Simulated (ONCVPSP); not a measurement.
# Ni: generating and testing an ONCV potential

Aim: build the potential from the settings below, then test how well it stands in for the atom: other configurations, scattering, ghost states and the plane-wave cutoff that it needs.

The numbers are computed with ONCVPSP 4.0.1.1 (patched build) (PBE, scalar-relativistic, spin-unpolarised reference atom).

### Step 1. Settings

Typed settings, in words:

- element: nickel (Ni, Z = 28)
- type: optimised norm-conserving Vanderbilt (ONCV)
- frozen core: [Ne]
- valence charge: 18
- reference configuration: 3s2 3p6 3d8 4s2
- partial waves: 3s+4s: rc 1.40 bohr, ncon 3, nbas 6, qcut 6.9 1/bohr, 2 projectors; 3p: rc 1.25 bohr, ncon 3, nbas 8, qcut 11.1 1/bohr, 2 projectors, debl 3.7 Ha; 3d: rc 0.75 bohr, ncon 3, nbas 7, qcut 13.8 1/bohr, local
- local potential: the d channel
- core correction: not asked for

### Step 2. Generation

Contents of Ni.dat:

```
# ATOM AND REFERENCE CONFIGURATION
# atsym  z   nc   nv     iexc    psfile
  Ni 28.00    3    4        4      upf
#
#   n    l    f
    1    0    2.00
    2    0    2.00
    2    1    6.00
    3    0    2.00
    3    1    6.00
    3    2    8.00
    4    0    2.00
#
# PSEUDOPOTENTIAL AND OPTIMIZATION
# lmax
    2
#
#   l,   rc,      ep,       ncon, nbas, qcut
    0    1.40    0.00    3    6    6.90
    1    1.25    0.00    3    8   11.10
    2    0.75    0.00    3    7   13.80
#
# LOCAL POTENTIAL
# lloc, lpopt,  rc(5),   dvloc0
    2    5    0.75    0.00
#
# VANDERBILT-KLEINMAN-BYLANDER PROJECTORs
# l, nproj, debl
    0    2    2.80
    1    2    3.70
    2    0    3.60
#
# MODEL CORE CHARGE
# icmod, fcfact, rcfact
    0    0.00    0.00
#
# LOG DERIVATIVE ANALYSIS
# epsh1, epsh2, depsh
   -6.00    5.00    0.04
#
# OUTPUT GRID
# rlmax, drl
    6.00    0.01
#
# TEST CONFIGURATIONS
# ncnf
    4
# nvcnf
#   n    l    f
    4
    3    0    2.00
    3    1    6.00
    3    2    8.00
    4    0    1.00
#
    4
    3    0    2.00
    3    1    6.00
    3    2    8.00
    4    0    0.00
#
    4
    3    0    2.00
    3    1    6.00
    3    2    7.00
    4    0    0.00
#
    5
    3    0    2.00
    3    1    6.00
    3    2    8.00
    4    0    0.00
    4    1    1.00
#
```

The run is started by

```bash
oncvpsp.x < Ni.dat > Ni.out
```

The output, Ni.out (without the consistency checks and plot data):

```text
ONCVPSP  (Optimized Norm-Conservinng Vanderbilt PSeudopotential)
scalar-relativistic version 4.0.1.1, modified

#   n    l    f        energy (Ha)
    1    0    2.00    -3.0179302E+02
    2    0    2.00    -3.6081658E+01
    2    1    6.00    -3.1041524E+01
    3    0    2.00    -4.0813551E+00
    3    1    6.00    -2.6234603E+00
    3    2    8.00    -3.2611809E-01
    4    0    2.00    -2.0737762E-01

Reference configufation results
  iterations    31
  all-electron total energy (Ha)   -1.52053716D+03

Begin loop to  construct optimized pseudo wave functions
and semi-local pseudopoentials for all angular momenta

Calculating optimized projector #   1

 for l=   0

    Fraction of norm inside rc  0.975688
    Optimizing pswf for qcut=   6.91 a_B^-1,  ecut=  23.85 Ha
    Residual kinetic energy error=  3.23D-06 Ha

    Energy error per electron        Cutoff
         Ha          eV             Ha
         0.01000     0.27211       12.15
         0.00100     0.02721       15.73
         0.00010     0.00272       18.55
         0.00001     0.00027       21.55

Calculating optimized projector #   2

 for l=   0

    Fraction of norm inside rc  0.060351
    Optimizing pswf for qcut=   6.91 a_B^-1,  ecut=  23.85 Ha
    Residual kinetic energy error=  2.59D-05 Ha

    Energy error per electron        Cutoff
         Ha          eV             Ha
         0.01000     0.27211        8.37
         0.00100     0.02721       11.86
         0.00010     0.00272       14.91
         0.00001     0.00027       42.44

   Wellstate for l =  1  n =  5
     eigenvalue =   1.0765
     asymptotic potential =   1.5765
     half-point radius =  4.0596

Calculating optimized projector #   1

 for l=   1

    Fraction of norm inside rc  0.917299
    Optimizing pswf for qcut=  11.09 a_B^-1,  ecut=  61.48 Ha
    Residual kinetic energy error=  1.44D-07 Ha

    Energy error per electron        Cutoff
         Ha          eV             Ha
         0.01000     0.27211       31.84
         0.00100     0.02721       40.22
         0.00010     0.00272       47.18
         0.00001     0.00027       52.72

Calculating optimized projector #   2

 for l=   1

    Fraction of norm inside rc  0.040882
    Optimizing pswf for qcut=  11.09 a_B^-1,  ecut=  61.48 Ha
    Residual kinetic energy error=  3.35D-08 Ha

    Energy error per electron        Cutoff
         Ha          eV             Ha
         0.01000     0.27211       23.80
         0.00100     0.02721       33.58
         0.00010     0.00272       42.04
         0.00001     0.00027       49.10

Calculating optimized projector #   1

 for l=   2

    Fraction of norm inside rc  0.402822
    Optimizing pswf for qcut=  13.81 a_B^-1,  ecut=  95.41 Ha
    Residual kinetic energy error=  3.65D-03 Ha

    Energy error per electron        Cutoff
         Ha          eV             Ha
         0.01000     0.27211       86.15
         0.00100     0.02721      214.44
         0.00010     0.00272      460.01

Construct Vanderbilt / Kleinmman-Bylander projectors

B matrix Hermiticity error, ll=   0
   1   2    4.1052E-04

  Orthonormal projector coefficients  2.3546E+01  3.5109E+00

B matrix Hermiticity error, ll=   1
   1   2   -3.8109E-04

  Orthonormal projector coefficients -3.2330E+01  1.5550E+01

Pseudoatom total energy -170.383329

Diagnostic tests using Vanderbilt-Kleinman-Bylander pseudopotentials
  1 or more projectors used as specified by nproj input data

   l    rcore       rmatch      e in        delta e   norm test  slope test

   0   1.4009017   1.4434361  -4.0813551   0.0000107   1.0002229   1.0001971
   0   1.4009017   1.4434361  -0.2073776   0.0000087   1.0000570   1.0000124

   1   1.2503915   1.2883561  -2.6234603  -0.0001326   1.0003966   1.0003690
   1   1.2503915   1.2883561   1.0765397  -0.0002175   0.9999284   0.9999284

   2   0.7519997   0.7748320  -0.3261181  -0.0001395   0.9999401   0.9993280

 Testing for bound ghosts
   n   l    E NL Schr. Eq   E Basis Diag.   E Cutoff

   1   0       -4.081344       -4.076161     65.75
   2   0       -0.207369       -0.115916     65.75

   2   1       -2.623593       -2.621920    194.36

 Testing for highly-localized positive-energy ghosts
       l    <radius>/rc     E Basis Diag.   E Cutoff

       0        0.812086        7.179677     65.75  WARNING - GHOST(+)

       1        0.656599        9.721321    194.36  WARNING - GHOST(+)

Test configuration 0

   n   l     f        eae           eps        diff
   1   0  2.0000 -301.79302479
   2   0  2.0000  -36.08165790
   2   1  6.0000  -31.04152425
   3   0  2.0000   -4.08135507   -4.08134437    1.07D-05
   3   1  6.0000   -2.62346029   -2.62359287   -1.33D-04
   3   2  8.0000   -0.32611809   -0.32625763   -1.40D-04
   4   0  2.0000   -0.20737762   -0.20736895    8.68D-06

    Total energies and differences
      AE_ref= -1.52053716D+03  AE_tst= -1.52053716D+03  dif=  0.00D+00
      PS_ref= -1.70383329D+02  PS_tst= -1.70383329D+02  dif= -7.67D-13
      PSP excitation error=  7.67D-13

Test configuration 1

   n   l     f        eae           eps        diff
   1   0  2.0000 -302.12970706
   2   0  2.0000  -36.41105929
   2   1  6.0000  -31.37153017
   3   0  2.0000   -4.41610021   -4.41545803    6.42D-04
   3   1  6.0000   -2.95872329   -2.95873085   -7.56D-06
   3   2  8.0000   -0.65871516   -0.65896636   -2.51D-04
   4   0  1.0000   -0.48450941   -0.48443857    7.08D-05

    Total energies and differences
      AE_ref= -1.52053716D+03  AE_tst= -1.52019455D+03  dif=  3.43D-01
      PS_ref= -1.70383329D+02  PS_tst= -1.70040716D+02  dif=  3.43D-01
      PSP excitation error= -1.65D-06

Test configuration 2

   n   l     f        eae           eps        diff
   1   0  2.0000 -302.52322818
   2   0  2.0000  -36.79354193
   2   1  6.0000  -31.75492161
   3   0  2.0000   -4.80484065   -4.80342076    1.42D-03
   3   1  6.0000   -3.34774717   -3.34761535    1.32D-04
   3   2  8.0000   -1.04241554   -1.04286784   -4.52D-04

    Total energies and differences
      AE_ref= -1.52053716D+03  AE_tst= -1.51955692D+03  dif=  9.80D-01
      PS_ref= -1.70383329D+02  PS_tst= -1.69403156D+02  dif=  9.80D-01
      PSP excitation error=  6.97D-05

Test configuration 3

   n   l     f        eae           eps        diff
   1   0  2.0000 -303.27509033
   2   0  2.0000  -37.56643301
   2   1  6.0000  -32.52586860
   3   0  2.0000   -5.53382286   -5.53812539   -4.30D-03
   3   1  6.0000   -4.06840434   -4.06989397   -1.49D-03
   3   2  7.0000   -1.72953876   -1.73051575   -9.77D-04

    Total energies and differences
      AE_ref= -1.52053716D+03  AE_tst= -1.51818005D+03  dif=  2.36D+00
      PS_ref= -1.70383329D+02  PS_tst= -1.68025462D+02  dif=  2.36D+00
      PSP excitation error= -7.52D-04

Test configuration 4

   n   l     f        eae           eps        diff
   1   0  2.0000 -302.19076081
   2   0  2.0000  -36.46852295
   2   1  6.0000  -31.42914470
   3   0  2.0000   -4.47709616   -4.47617592    9.20D-04
   3   1  6.0000   -3.01975227   -3.01977114   -1.89D-05
   3   2  8.0000   -0.71735470   -0.71772183   -3.67D-04
   4   1  1.0000   -0.30889214   -0.30887393    1.82D-05

    Total energies and differences
      AE_ref= -1.52053716D+03  AE_tst= -1.51998564D+03  dif=  5.52D-01
      PS_ref= -1.70383329D+02  PS_tst= -1.69831891D+02  dif=  5.51D-01
      PSP excitation error=  8.20D-05
```

It took 4.3 s on 1 thread of Neoverse-N1, shared host.

Partial waves on a coarse radial grid (AE all-electron, PS pseudo):

```csv
r (bohr),3p AE,3p PS
0.070,-0.4536,0.0387
0.140,-0.6349,0.1492
0.210,-0.3791,0.3159
0.280,0.0554,0.5161
0.350,0.4828,0.7234
0.420,0.8203,0.9119
0.490,1.0479,1.0610
0.560,1.1747,1.1585
0.630,1.2208,1.2014
0.700,1.2085,1.1958
0.770,1.1574,1.1532
0.840,1.0822,1.0832
0.910,0.9945,0.9971
0.980,0.9018,0.9039
1.050,0.8095,0.8105
1.120,0.7209,0.7210
1.190,0.6379,0.6377
1.260,0.5616,0.5614
1.330,0.4923,0.4921
1.400,0.4301,0.4300
1.470,0.3747,0.3746
1.540,0.3256,0.3255
1.610,0.2824,0.2823
1.680,0.2445,0.2444
1.750,0.2114,0.2113
1.820,0.1825,0.1825
```

### Step 3. The configuration tests of the same run

The tests as a table, with energies relative to 3s2 3p6 3d8 4s2.

```tsv
valence configuration	charge	ΔE all-electron (eV)	error AE − PS (meV)
3s2 3p6 3d8 4s1	+1	9.323	0.0
3s2 3p6 3d8 4s0	+2	26.674	+1.9
3s2 3p6 3d7 4s0	+3	64.140	-20
3s2 3p6 3d8 4s0 4p1	+1	15.008	+2.2
```

### Step 4. Scattering by logarithmic derivatives

Taken from the files of the generation run. The phase is arctan(r·R′/R) of the radial function R, unwrapped, with energies in Ha. A pole is an energy at which the radial function vanishes at the test radius. The pseudo phase is shifted by a multiple of π to meet the all-electron one at the reference energy. Levels narrower than the energy grid can be missing from the poles. The last column is the largest difference on the grid between −0.5 and +0.5 Ha.

| channel | radius (bohr) | reference (Ha) | poles AE | poles PS | window around the reference with phases within 0.05 rad (Ha) | largest difference near zero (rad) |
| --- | --- | --- | --- | --- | --- | --- |
| s | 1.42 | -0.21 | -3.79 | -3.79 | the whole range | 0.001 |
| p | 1.27 | -2.62 | -1.84 | -1.84 | the whole range | 0.000 |
| d | 0.76 | -0.33 | none | none | the whole range | 0.002 |

Phases (rad) along the scan:

```csv
E (Ha),d AE,d PS,p AE,p PS
-5.96,0.808,0.839,1.173,1.173
-5.40,0.726,0.759,1.112,1.112
-4.84,0.624,0.659,1.014,1.014
-4.28,0.495,0.531,0.821,0.821
-3.72,0.334,0.368,0.324,0.324
-3.16,0.137,0.167,-0.713,-0.713
-2.60,-0.090,-0.068,-1.295,-1.295
-2.04,-0.329,-0.316,-1.521,-1.521
-1.48,-0.555,-0.550,-1.643,-1.644
-0.92,-0.751,-0.750,-1.731,-1.731
-0.36,-0.911,-0.911,-1.807,-1.807
0.20,-1.040,-1.039,-1.886,-1.886
0.76,-1.143,-1.140,-1.980,-1.980
1.32,-1.226,-1.220,-2.106,-2.106
1.88,-1.294,-1.286,-2.295,-2.295
2.44,-1.351,-1.340,-2.600,-2.600
3.00,-1.400,-1.385,-3.067,-3.069
3.56,-1.442,-1.424,-3.579,-3.585
4.12,-1.479,-1.457,-3.948,-3.955
4.68,-1.513,-1.487,-4.172,-4.181
```

### Step 5. Convergence and ghost test

Read off the output, the cutoffs (Ha) at which the residual kinetic energy of the hardest occupied pseudo-wave falls to 1 and 0.1 mHa per electron: 214 Ha and 460 Ha.

The program's own ghost test: no bound ghost flagged; GHOST(+) flagged for s at 195.4 eV, p at 264.5 eV.

Cutoff (Ha) at which the first wave of each channel reaches a given error (Ha per electron):

```csv
error,s,p,d
1.0e-02,12.2,31.8,86.2
3.2e-03,14.0,36.2,97.3
1.0e-03,15.7,40.2,214.4
3.2e-04,17.2,43.9,335.6
1.0e-04,18.6,47.2,460.0
```

### Step 6. Outcome

| quantity | value |
| --- | --- |
| cutoffs for 1 and 0.1 mHa per electron, occupied waves | 214 Ha and 460 Ha |
| bound ghosts | none found |
| GHOST(+) flags | s at 195 eV, p at 265 eV |
| largest test error (AE − PS) | -20 meV, for 3s2 3p6 3d7 4s0 |
| largest phase difference near zero energy, channels read | 0.002 rad |

By total energies transferability is good: the largest error is 20 meV on 64.1 eV, for 3s2 3p6 3d7 4s0. It counts as very hard, with 214 Ha needed at the looser tolerance. At the looser tolerance the 3d wave is the slowest; 3p needs 40 Ha. It is free of bound ghosts as far as tested. Near zero energy the phases of the channels with partial waves agree within 0.002 rad. The program also flags highly localised states, GHOST(+) (s, p).
